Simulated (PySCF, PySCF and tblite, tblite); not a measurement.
**2‐ethylphenol (C₈H₁₀O): conformers and averaged spectra**

Which conformers does 2‐ethylphenol (C₈H₁₀O) (`CCc1ccccc1O`) populate, and what do their averaged NMR parameters look like?

Programs: PySCF 2.14.0 with density-fitted response routines of our own, and tblite 0.8.0. All values are computed, except where a source is named. Atoms count from 0 throughout.

### 1 The molecule as given

19 atoms, charge 0, multiplicity 1; geometry from: MMFF94s geometry.

Bonds of the start (Å): C0–C1 1.52, C0–H10 1.11, C0–H11 1.09, C0–H9 1.10, C1–C2 1.53, C1–H12 1.08, C1–H13 1.09, C2–C3 1.39, C2–C7 1.40, C3–C4 1.40, C3–H14 1.08, C4–C5 1.39, C4–H15 1.08, C5–C6 1.39, C5–H16 1.09, C6–C7 1.39, C6–H17 1.08, C7–O8 1.36, O8–H18 0.97.

### 2 GFN2-xTB relaxation, conformer 1

Job settings and geometry (Å):

```
{"job": {"xc": "GFN2-xTB", "basis": "xTB", "kind": "relax"}, "charge": 0, "multiplicity": 1}
C     -2.511300    -0.270500     0.397700
C     -1.621800     0.182200    -0.751700
C     -0.147600    -0.003100    -0.403500
C      0.507600    -1.167100    -0.796700
C      1.854500    -1.365600    -0.466800
C      2.547800    -0.383800     0.225900
C      1.904700     0.790400     0.617200
C      0.563900     0.975600     0.308900
O     -0.081500     2.109300     0.693200
H     -2.338300     0.314100     1.311200
H     -3.573800    -0.138500     0.120100
H     -2.365400    -1.327400     0.641600
H     -1.865400    -0.395100    -1.634500
H     -1.815700     1.224500    -0.997400
H     -0.026500    -1.942900    -1.331100
H      2.356700    -2.276800    -0.765300
H      3.602400    -0.529100     0.475500
H      2.458900     1.534400     1.170600
H      0.541200     2.678700     1.177800
```

Started as:

```
$ OMP_NUM_THREADS=1 python ens_run.py task.json out
```

This one command runs the whole study; its stages follow in the order run.

Standard output:

```text
step      E/eV     max force
  0    -715.28366    0.808
  1    -715.31609    0.347
  2    -715.32359    0.226
  3    -715.32962    0.184
  4    -715.33327    0.116
  5    -715.33494    0.092
  6    -715.33618    0.086
  7    -715.33715    0.068
  8    -715.33788    0.056
  9    -715.33838    0.059
 10    -715.33885    0.062
 11    -715.33937    0.059
 12    -715.33983    0.041
 13    -715.34015    0.033
 14    -715.34015    0.033
 15    -715.34027    0.030
 16    -715.34062    0.039
 17    -715.34072    0.035
 18    -715.34088    0.027
 19    -715.34099    0.022
 20    -715.34110    0.026
 21    -715.34121    0.026
 22    -715.34133    0.026
 23    -715.34144    0.023
 24    -715.34153    0.021
 25    -715.34161    0.018
 26    -715.34168    0.021
 27    -715.34177    0.026
 28    -715.34186    0.023
 29    -715.34191    0.015
 30    -715.34194    0.013
 31    -715.34197    0.011
 32    -715.34199    0.015
 33    -715.34203    0.016
 34    -715.34206    0.012
 35    -715.34209    0.013
 36    -715.34213    0.016
 37    -715.34217    0.016
 38    -715.34222    0.016
 39    -715.34227    0.016
 40    -715.34232    0.018
 41    -715.34237    0.018
 42    -715.34241    0.017
 43    -715.34244    0.012
 44    -715.34246    0.011
 45    -715.34248    0.008
 46    -715.34248    0.007
 47    -715.34249    0.005
 48    -715.34249    0.005
 49    -715.34250    0.004
 50    -715.34250    0.003
```

Gain 0.059 eV; displacement 0.04 Å root mean square.

**GFN2-xTB relaxation, conformer 2**

Job settings and geometry (Å):

```
{"job": {"xc": "GFN2-xTB", "basis": "xTB", "kind": "relax"}, "charge": 0, "multiplicity": 1}
C      2.481300    -0.294900     0.247300
C      1.452300    -0.191900    -0.890600
C      0.053000    -0.097500    -0.360400
C     -0.736500    -1.254600    -0.305600
C     -2.049700    -1.227100     0.186100
C     -2.607900    -0.020600     0.596600
C     -1.841700     1.149000     0.543200
C     -0.524800     1.111500     0.078100
O      0.138400     2.297300     0.072800
H      2.282100    -1.172900     0.878000
H      3.481900    -0.376800    -0.161900
H      2.436700     0.587700     0.896600
H      1.678700     0.661100    -1.516700
H      1.557700    -1.079500    -1.528700
H     -0.325500    -2.207500    -0.616200
H     -2.639700    -2.137100     0.233000
H     -3.622600     0.016700     0.972700
H     -2.270500     2.083300     0.877700
H      1.046900     2.163100    -0.209500
```

Standard output:

```text
step      E/eV     max force
  0    -715.26488    1.000
  1    -715.29779    0.343
  2    -715.30716    0.219
  3    -715.31252    0.145
  4    -715.31420    0.119
  5    -715.31598    0.081
  6    -715.31697    0.080
  7    -715.31810    0.067
  8    -715.31877    0.054
  9    -715.31915    0.043
 10    -715.31942    0.044
 11    -715.31972    0.041
 12    -715.32002    0.043
 13    -715.32029    0.040
 14    -715.32029    0.039
 15    -715.32040    0.026
 16    -715.32057    0.021
 17    -715.32061    0.021
 18    -715.32074    0.025
 19    -715.32082    0.023
 20    -715.32089    0.024
 21    -715.32098    0.029
 22    -715.32109    0.028
 23    -715.32119    0.024
 24    -715.32127    0.022
 25    -715.32135    0.029
 26    -715.32146    0.033
 27    -715.32157    0.033
 28    -715.32166    0.023
 29    -715.32173    0.016
 30    -715.32178    0.017
 31    -715.32184    0.017
 32    -715.32189    0.018
 33    -715.32194    0.016
 34    -715.32201    0.020
 35    -715.32211    0.025
 36    -715.32221    0.028
 37    -715.32231    0.022
 38    -715.32239    0.023
 39    -715.32247    0.020
 40    -715.32252    0.019
 41    -715.32256    0.016
 42    -715.32259    0.013
 43    -715.32261    0.011
 44    -715.32263    0.009
 45    -715.32264    0.008
 46    -715.32265    0.006
 47    -715.32265    0.006
 48    -715.32266    0.006
 49    -715.32266    0.005
 50    -715.32266    0.004
```

Gain 0.058 eV; displacement 0.05 Å root mean square.

### 3 GFN2-xTB relaxation, conformer 3

Job settings and geometry (Å):

```
{"job": {"xc": "GFN2-xTB", "basis": "xTB", "kind": "relax"}, "charge": 0, "multiplicity": 1}
C      2.644600    -0.623700    -0.410500
C      1.639200     0.506500    -0.139700
C      0.192700     0.116100    -0.016500
C     -0.276500    -1.190500    -0.171200
C     -1.637600    -1.502200    -0.044700
C     -2.566100    -0.491700     0.200400
C     -2.127000     0.827600     0.344800
C     -0.761800     1.124000     0.241200
O     -0.334300     2.408000     0.380600
H      2.416200    -1.116800    -1.358000
H      3.649300    -0.219000    -0.467600
H      2.616200    -1.377700     0.386300
H      1.937500     0.987900     0.818300
H      1.748100     1.243600    -0.934500
H      0.410000    -2.005500    -0.360300
H     -1.975000    -2.527100    -0.153800
H     -3.616500    -0.727100     0.291500
H     -2.859100     1.596900     0.547200
H     -1.109800     2.979700     0.557100
```

Standard output:

```text
step      E/eV     max force
  0    -715.23958    0.914
  1    -715.27493    0.372
  2    -715.28371    0.249
  3    -715.29246    0.151
  4    -715.29462    0.115
  5    -715.29699    0.105
  6    -715.29885    0.112
  7    -715.30110    0.118
  8    -715.30244    0.082
  9    -715.30325    0.064
 10    -715.30395    0.062
 11    -715.30469    0.053
 12    -715.30523    0.045
 13    -715.30556    0.038
 14    -715.30556    0.038
 15    -715.30569    0.035
 16    -715.30604    0.021
 17    -715.30609    0.020
 18    -715.30620    0.022
 19    -715.30626    0.018
 20    -715.30630    0.013
 21    -715.30633    0.013
 22    -715.30635    0.011
 23    -715.30636    0.008
 24    -715.30637    0.008
 25    -715.30639    0.009
 26    -715.30640    0.011
 27    -715.30641    0.008
 28    -715.30641    0.004
 29    -715.30642    0.003
```

The energy fell by 0.067 eV, and the atoms moved 0.03 Å (root mean square).

**GFN2-xTB relaxation, conformer 4**

Job settings and geometry (Å):

```
{"job": {"xc": "GFN2-xTB", "basis": "xTB", "kind": "relax"}, "charge": 0, "multiplicity": 1}
C      2.546400    -0.701500    -0.345500
C      1.580300     0.475900    -0.135300
C      0.119200     0.153700     0.005400
C     -0.381600    -1.150000    -0.084500
C     -1.748800    -1.432600     0.051500
C     -2.658600    -0.395500     0.242100
C     -2.191100     0.918000     0.321500
C     -0.821900     1.189200     0.209500
O     -0.477100     2.501500     0.300400
H      3.563300    -0.334700    -0.414700
H      2.492900    -1.410700     0.486000
H      2.302700    -1.237100    -1.269700
H      1.897800     0.991900     0.797300
H      1.718300     1.164200    -0.968600
H      0.284500    -1.991400    -0.229700
H     -2.105100    -2.455400    -0.007500
H     -3.714200    -0.601600     0.341400
H     -2.893500     1.725100     0.481800
H      0.476800     2.600000     0.211100
```

Standard output:

```text
step      E/eV     max force
  0    -715.20000    1.033
  1    -715.23428    0.366
  2    -715.24264    0.247
  3    -715.24872    0.129
  4    -715.25050    0.099
  5    -715.25276    0.102
  6    -715.25452    0.127
  7    -715.25646    0.099
  8    -715.25780    0.061
  9    -715.25864    0.058
 10    -715.25919    0.057
 11    -715.25966    0.055
 12    -715.26008    0.051
 13    -715.26041    0.039
 14    -715.26041    0.039
 15    -715.26055    0.035
 16    -715.26078    0.022
 17    -715.26083    0.022
 18    -715.26094    0.019
 19    -715.26099    0.019
 20    -715.26104    0.020
 21    -715.26108    0.016
 22    -715.26112    0.013
 23    -715.26114    0.010
 24    -715.26116    0.011
 25    -715.26118    0.014
 26    -715.26120    0.014
 27    -715.26122    0.013
 28    -715.26124    0.009
 29    -715.26125    0.007
 30    -715.26126    0.006
 31    -715.26126    0.007
 32    -715.26127    0.006
 33    -715.26127    0.005
 34    -715.26128    0.005
 35    -715.26128    0.005
 36    -715.26128    0.004
```

The energy fell by 0.061 eV, and the atoms moved 0.03 Å (root mean square).

### 4 DFT optimisation, start 1: PBE0-D3(BJ)/def2-SVP

Job settings and geometry (Å):

```
{"job": {"kind": "geom", "xc": "PBE0", "basis": "def2-SVP", "d3": "d3bj", "grid": 1, "maxiter": 40}, "charge": 0, "multiplicity": 1}
C     -2.487641    -0.263841     0.412054
C     -1.605796     0.188124    -0.753249
C     -0.153860    -0.012478    -0.427597
C      0.516821    -1.167437    -0.795580
C      1.847176    -1.367497    -0.467499
C      2.529498    -0.397518     0.242795
C      1.879657     0.763662     0.621581
C      0.544593     0.959684     0.295678
O     -0.115841     2.096583     0.662694
H     -2.259386     0.319840     1.300225
H     -3.538791    -0.127923     0.167986
H     -2.313520    -1.314777     0.634073
H     -1.862684    -0.382646    -1.647768
H     -1.788002     1.246049    -0.947786
H     -0.017008    -1.923325    -1.353643
H      2.347792    -2.275892    -0.766725
H      3.567592    -0.539103     0.504036
H      2.409645     1.527625     1.176854
H      0.511718     2.826594     0.719851
```

Standard output:

```text
step      E/eV     max force
  0    -10486.90237   0.6419
  1    -10486.95534   0.8011
  2    -10486.96929   0.3954
  3    -10486.98127   0.9911
  4    -10486.98214   0.3086
  5    -10486.99028   0.2783
  6    -10486.99248   0.3785
  7    -10486.99496   0.3073
  8    -10486.99897   0.0564
  9    -10486.99943   0.1777
 10    -10486.99930   0.0874
 11    -10486.99980   0.0251
 12    -10486.99980   0.0130
```

It took 2.7 min on 1 thread of Arm Neoverse V2, shared host; peak memory 0.72 GiB.

Relaxing gained 0.097 eV and moved the atoms by 0.15 Å on average (rms).

### 5 DFT optimisation, start 2: PBE0-D3(BJ)/def2-SVP

Job settings and geometry (Å):

```
{"job": {"kind": "geom", "xc": "PBE0", "basis": "def2-SVP", "d3": "d3bj", "grid": 1, "maxiter": 40}, "charge": 0, "multiplicity": 1}
C      2.448482    -0.270147     0.268040
C      1.445790    -0.190790    -0.887048
C      0.029589    -0.112333    -0.376755
C     -0.753051    -1.256793    -0.311038
C     -2.045844    -1.222410     0.177864
C     -2.579809    -0.021927     0.614175
C     -1.820106     1.129322     0.561969
C     -0.517690     1.091886     0.075263
O      0.174582     2.265833     0.063316
H      2.263904    -1.165608     0.856930
H      3.467238    -0.309650    -0.111886
H      2.358862     0.589362     0.929695
H      1.679436     0.669519    -1.524095
H      1.548797    -1.082876    -1.507478
H     -0.335305    -2.192989    -0.653786
H     -2.633309    -2.127238     0.216712
H     -3.588681     0.019321     0.996237
H     -2.211217     2.076898     0.897600
H      0.829708     2.251235    -0.644039
```

Standard output:

```text
step      E/eV     max force
  0    -10486.89453   0.8203
  1    -10486.94163   0.6478
  2    -10486.94418   0.8974
  3    -10486.96563   0.9391
  4    -10486.96703   0.2834
  5    -10486.97552   0.1490
  6    -10486.97640   0.3076
  7    -10486.97790   0.2519
  8    -10486.97906   0.0360
  9    -10486.97974   0.1395
 10    -10486.98014   0.0289
 11    -10486.98016   0.0112
```

Wall time 2.4 min (1 thread of Arm Neoverse V2, shared host); peak memory 0.72 GiB.

Relaxing gained 0.086 eV and moved the atoms by 0.10 Å on average (rms).

### 6 DFT optimisation, start 3: PBE0-D3(BJ)/def2-SVP

Job settings and geometry (Å):

```
{"job": {"kind": "geom", "xc": "PBE0", "basis": "def2-SVP", "d3": "d3bj", "grid": 1, "maxiter": 40}, "charge": 0, "multiplicity": 1}
C      2.606105    -0.619806    -0.405264
C      1.625344     0.509891    -0.126385
C      0.181117     0.101898    -0.021438
C     -0.250612    -1.147527     0.388943
C     -1.600637    -1.455644     0.462680
C     -2.545939    -0.507901     0.123123
C     -2.138239     0.748912    -0.290208
C     -0.788263     1.054562    -0.362712
O     -0.355793     2.285946    -0.766109
H      2.379889    -1.106407    -1.351462
H      3.616743    -0.221153    -0.462064
H      2.578945    -1.363080     0.388471
H      1.900305     1.011355     0.806395
H      1.703642     1.265078    -0.914207
H      0.472352    -1.900926     0.657935
H     -1.909421    -2.438121     0.786614
H     -3.599293    -0.738795     0.177475
H     -2.870722     1.499758    -0.559080
H     -1.025246     2.946150    -0.550598
```

Standard output:

```text
step      E/eV     max force
  0    -10486.84656   0.6842
  1    -10486.91085   1.2046
  2    -10486.91731   0.7075
  3    -10486.94789   0.4821
  4    -10486.93415   0.7561
  5    -10486.96004   0.3793
  6    -10486.96841   0.0700
  7    -10486.96994   0.4716
  8    -10486.97602   0.0789
  9    -10486.97679   0.0502
 10    -10486.97723   0.1123
 11    -10486.97726   0.0622
 12    -10486.97767   0.1128
 13    -10486.97786   0.0898
 14    -10486.97818   0.0741
 15    -10486.97824   0.0952
 16    -10486.97841   0.0061
```

Run time: 3.5 min. Hardware: 1 thread of Arm Neoverse V2, shared host; peak memory 0.72 GiB.

Gain 0.132 eV; displacement 0.30 Å root mean square.

### 7 DFT optimisation, start 4: PBE0-D3(BJ)/def2-SVP

Job settings and geometry (Å):

```
{"job": {"kind": "geom", "xc": "PBE0", "basis": "def2-SVP", "d3": "d3bj", "grid": 1, "maxiter": 40}, "charge": 0, "multiplicity": 1}
C      2.501287    -0.696838    -0.339512
C      1.569665     0.488969    -0.121329
C      0.102372     0.143760     0.002767
C     -0.351421    -1.076052     0.481806
C     -1.703813    -1.355199     0.580954
C     -2.634567    -0.407123     0.197193
C     -2.208390     0.815311    -0.283477
C     -0.851150     1.094769    -0.382265
O     -0.506835     2.323676    -0.865670
H      3.527940    -0.344035    -0.414622
H      2.442242    -1.394657     0.492218
H      2.254157    -1.220125    -1.260000
H      1.887410     1.008474     0.791757
H      1.698004     1.182524    -0.962195
H      0.357972    -1.828833     0.786296
H     -2.026137    -2.314280     0.957778
H     -3.690931    -0.616995     0.270883
H     -2.909141     1.575512    -0.590577
H      0.353610     2.281139    -1.297296
```

Standard output:

```text
step      E/eV     max force
  0    -10486.81937   0.7073
  1    -10486.87187   0.9075
  2    -10486.87294   0.8967
  3    -10486.91390   0.4502
  4    -10486.87627   1.6916
  5    -10486.92307   0.2559
  6    -10486.93692   0.2200
  7    -10486.94008   0.5619
  8    -10486.94523   0.3946
  9    -10486.93313   0.4616
 10    -10486.95216   0.1082
 11    -10486.95490   0.1011
 12    -10486.95575   0.1936
 13    -10486.95735   0.0541
 14    -10486.95755   0.0244
```

Wall time 3.1 min (1 thread of Arm Neoverse V2, shared host); peak memory 0.72 GiB.

Gain 0.138 eV; displacement 0.31 Å root mean square.

### 8 Shieldings, conformer 1: wB97X-D/pcSseg-1 in chloroform

Job settings and geometry (Å):

```
{"job": {"xc": "wB97X-D", "basis": "pcSseg-1", "solvent": "chloroform", "kind": "nmr", "pop": true}, "charge": 0, "multiplicity": 1}
C     -2.514812    -0.154038     0.427592
C     -1.610621     0.126200    -0.770330
C     -0.151119    -0.049575    -0.455960
C      0.556311    -1.192558    -0.830251
C      1.902421    -1.368238    -0.506893
C      2.565432    -0.377847     0.211684
C      1.884126     0.774905     0.598033
C      0.537313     0.940109     0.269174
O     -0.159241     2.046280     0.623992
H     -2.280101     0.526978     1.258727
H     -3.575259    -0.016567     0.165235
H     -2.384350    -1.185971     0.788272
H     -1.877540    -0.541845    -1.604285
H     -1.782548     1.156726    -1.119751
H      0.030213    -1.965802    -1.397747
H      2.428624    -2.273223    -0.817335
H      3.619235    -0.495251     0.475128
H      2.400561     1.558266     1.162343
H      0.423319     2.647173     1.100351
```

Standard output:

```text
coarse grid: 15976 points
cycle   1  E = -385.7901261209  dE =  1.750e+00  |g| = 5.833e-01  |ddm| = 4.125e+00
cycle   2  E = -385.8037622532  dE = -1.364e-02  |g| = 5.863e-01  |ddm| = 1.005e+00
cycle   3  E = -385.8601782491  dE = -5.642e-02  |g| = 6.500e-02  |ddm| = 4.638e-01
cycle   4  E = -385.8609731791  dE = -7.949e-04  |g| = 2.614e-02  |ddm| = 7.640e-02
cycle   5  E = -385.8611377283  dE = -1.645e-04  |g| = 5.078e-03  |ddm| = 3.149e-02
cycle   6  E = -385.8611438939  dE = -6.166e-06  |g| = 1.614e-03  |ddm| = 6.903e-03
final grid: 154592 points
cycle   7  E = -385.9278605834  dE = -2.060e-04  |g| = 4.233e-03  |ddm| = 5.977e-02
cycle   8  E = -385.9278643248  dE = -3.741e-06  |g| = 2.865e-03  |ddm| = 9.356e-03
cycle   9  E = -385.9278661142  dE = -1.789e-06  |g| = 8.061e-04  |ddm| = 2.661e-03
cycle  10  E = -385.9278662929  dE = -1.787e-07  |g| = 2.407e-04  |ddm| = 1.491e-03
cycle  11  E = -385.9278663071  dE = -1.412e-08  |g| = 6.119e-05  |ddm| = 2.655e-04
cycle  12  E = -385.9278663087  dE = -1.678e-09  |g| = 2.075e-05  |ddm| = 1.442e-04
cycle  13  E = -385.9278663089  dE = -1.435e-10  |g| = 7.411e-06  |ddm| = 3.620e-05
converged SCF energy = -385.9278663089

GIAO shielding tensors (ppm)
atom      isotropic    diamagn.    paramagn.     s11        s22        s33       span
  0 C      167.927     246.032     -78.105    153.960    165.270    184.550     30.589
  1 C      157.496     243.845     -86.349    144.937    156.413    171.138     26.201
  2 C       48.063     261.689    -213.626    -28.419      6.444    166.162    194.581
  3 C       46.885     251.539    -204.654    -58.834     40.907    158.581    217.416
  4 C       58.757     254.988    -196.231    -49.120     49.568    175.824    224.944
  5 C       50.028     255.408    -205.381    -60.370     37.046    173.406    233.777
  6 C       66.260     258.174    -191.913    -20.589     61.665    157.706    178.295
  7 C       22.928     251.650    -228.722    -70.108     18.233    120.659    190.766
  8 O      222.521     392.370    -169.849    177.843    236.042    253.678     75.835
  9 H       29.902      29.911      -0.009     24.213     30.704     34.790     10.577
 10 H       30.173      27.123       3.050     26.122     26.609     37.788     11.665
 11 H       30.519      29.633       0.886     26.184     29.316     36.058      9.874
 12 H       29.151      30.547      -1.396     24.062     28.392     35.000     10.938
 13 H       28.514      30.069      -1.555     24.725     27.791     33.026      8.301
 14 H       23.970      32.525      -8.554     20.284     23.306     28.321      8.038
 15 H       24.305      29.980      -5.675     20.940     25.437     26.537      5.597
 16 H       24.018      29.256      -5.239     20.667     25.046     26.341      5.673
 17 H       24.528      31.249      -6.722     20.678     25.030     27.875      7.198
 18 H       26.725      31.696      -4.970     18.160     24.899     37.116     18.956
```

Run time: 36 s. Hardware: 1 thread of Arm Neoverse V2, shared host; peak memory 1.1 GiB.

Key values: HOMO -8.19 eV, LUMO 1.54 eV; dipole 1.42 D.

### 9 Single-point energy, conformer 1: CAM-B3LYP/def2-SVPD in chloroform

Changed since step 8:

```diff
@@ -1,2 +1,2 @@
-{"job": {"xc": "wB97X-D", "basis": "pcSseg-1", "solvent": "chloroform", "kind": "nmr", "pop": true}, "charge": 0, "multiplicity": 1}
+{"job": {"xc": "CAM-B3LYP", "basis": "def2-SVPD", "solvent": "chloroform", "kind": "sp"}, "charge": 0, "multiplicity": 1}
 C     -2.514812    -0.154038     0.427592
```

Standard output:

```text
coarse grid: 15976 points
cycle   1  E = -385.4860139956  dE =  1.579e+00  |g| = 5.710e-01  |ddm| = 1.593e+01
cycle   2  E = -385.4864260861  dE = -4.121e-04  |g| = 6.247e-01  |ddm| = 2.633e+00
cycle   3  E = -385.5564717888  dE = -7.005e-02  |g| = 7.389e-02  |ddm| = 1.272e+00
cycle   4  E = -385.5574079835  dE = -9.362e-04  |g| = 3.205e-02  |ddm| = 3.728e-01
cycle   5  E = -385.5576549719  dE = -2.470e-04  |g| = 5.938e-03  |ddm| = 1.357e-01
cycle   6  E = -385.5576622867  dE = -7.315e-06  |g| = 2.127e-03  |ddm| = 2.654e-02
final grid: 154592 points
cycle   7  E = -385.6416727401  dE = -4.536e-05  |g| = 3.790e-03  |ddm| = 2.054e-01
cycle   8  E = -385.6416726835  dE =  5.663e-08  |g| = 3.968e-03  |ddm| = 2.671e-02
cycle   9  E = -385.6416765930  dE = -3.910e-06  |g| = 4.717e-04  |ddm| = 1.082e-02
cycle  10  E = -385.6416766380  dE = -4.501e-08  |g| = 2.041e-04  |ddm| = 1.989e-03
cycle  11  E = -385.6416766481  dE = -1.007e-08  |g| = 3.848e-05  |ddm| = 7.291e-04
cycle  12  E = -385.6416766484  dE = -3.440e-10  |g| = 1.197e-05  |ddm| = 1.785e-04
converged SCF energy = -385.6416766484
```

Run time: 23 s. Hardware: 1 thread of Arm Neoverse V2, shared host; peak memory 1.3 GiB.

In short: HOMO -7.64 eV, LUMO 0.84 eV; dipole 1.37 D.

(Continued in part 2 of 3.)
